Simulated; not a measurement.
# HfTi3O8: the cost of one run

Program: an electronic-structure code. PAW datasets, plane waves, zero pressure. Simulation only: spin-unpolarised, and no claim that this is the phase found in nature.

## Step 1: The structure to begin with

The symmetry is Cmmm (No. 65, orthorhombic); conventional cell a = 6.898 Å, b = 9.756 Å, c = 3.449 Å, 9.67 Å³ an atom. Around Ti lie 8 O at 2.11 Å; around O lie 3 Ti at 2.11 Å and 1 Hf at 2.11 Å; around O lie 2 Ti at 2.11 Å and 2 Hf at 2.11 Å; around O lie 4 Ti at 2.11 Å.

Coordinates:

```xyz
12
Lattice="3.4491 -4.8778 0.0000 3.4491 4.8778 0.0000 0.0000 0.0000 3.4491" Properties=species:S:1:pos:R:3 pbc="T T T"
Ti    1.7245    2.4389    0.0000
O     1.7245   -1.2194    1.7245
O     1.7245    1.2194    1.7245
Ti    3.4491    0.0000    1.7245
O     3.4491   -3.6583    0.0000
O     3.4491   -1.2194    0.0000
Hf    0.0000    0.0000    1.7245
O     3.4491    1.2194    0.0000
O     3.4491    3.6583    0.0000
Ti    1.7245   -2.4389    0.0000
O     5.1736   -1.2194    1.7245
O     5.1736    1.2194    1.7245
```

## Step 2: PBE: cell and atoms

Input file input.yaml:

```yaml
crystal:
  lattice:
    - [3.4490996, -4.87776343, 0.0]
    - [3.4490996, 4.87776343, 0.0]
    - [0.0, 0.0, 3.4490996]
  atoms:
    - { symbol: Ti, position: [0.0, 0.5, 0.0] }
    - { symbol: O, position: [0.375, 0.125, 0.5] }
    - { symbol: O, position: [0.125, 0.375, 0.5] }
    - { symbol: Ti, position: [0.5, 0.5, 0.5] }
    - { symbol: O, position: [0.875, 0.125, 0.0] }
    - { symbol: O, position: [0.625, 0.375, 0.0] }
    - { symbol: Hf, position: [0.0, 0.0, 0.5] }
    - { symbol: O, position: [0.375, 0.625, 0.0] }
    - { symbol: O, position: [0.125, 0.875, 0.0] }
    - { symbol: Ti, position: [0.5, 0.0, 0.0] }
    - { symbol: O, position: [0.875, 0.625, 0.5] }
    - { symbol: O, position: [0.625, 0.875, 0.5] }
kpoints:
  mp_grid: { grid: [4, 4, 6] }
hamiltonian:
  xc: pbe
scf:
  occupations: { method: fermi_dirac, width: 0.02 }
relax:
  f_tol: 0.005
  cell: {}
```

What time and memory should one allow on 1 × NVIDIA H100 80GB HBM3 with 2 threads of AMD EPYC 7R13 (Zen 3), shared host?

About 25 s, with a peak of 1.2 GiB on the host.
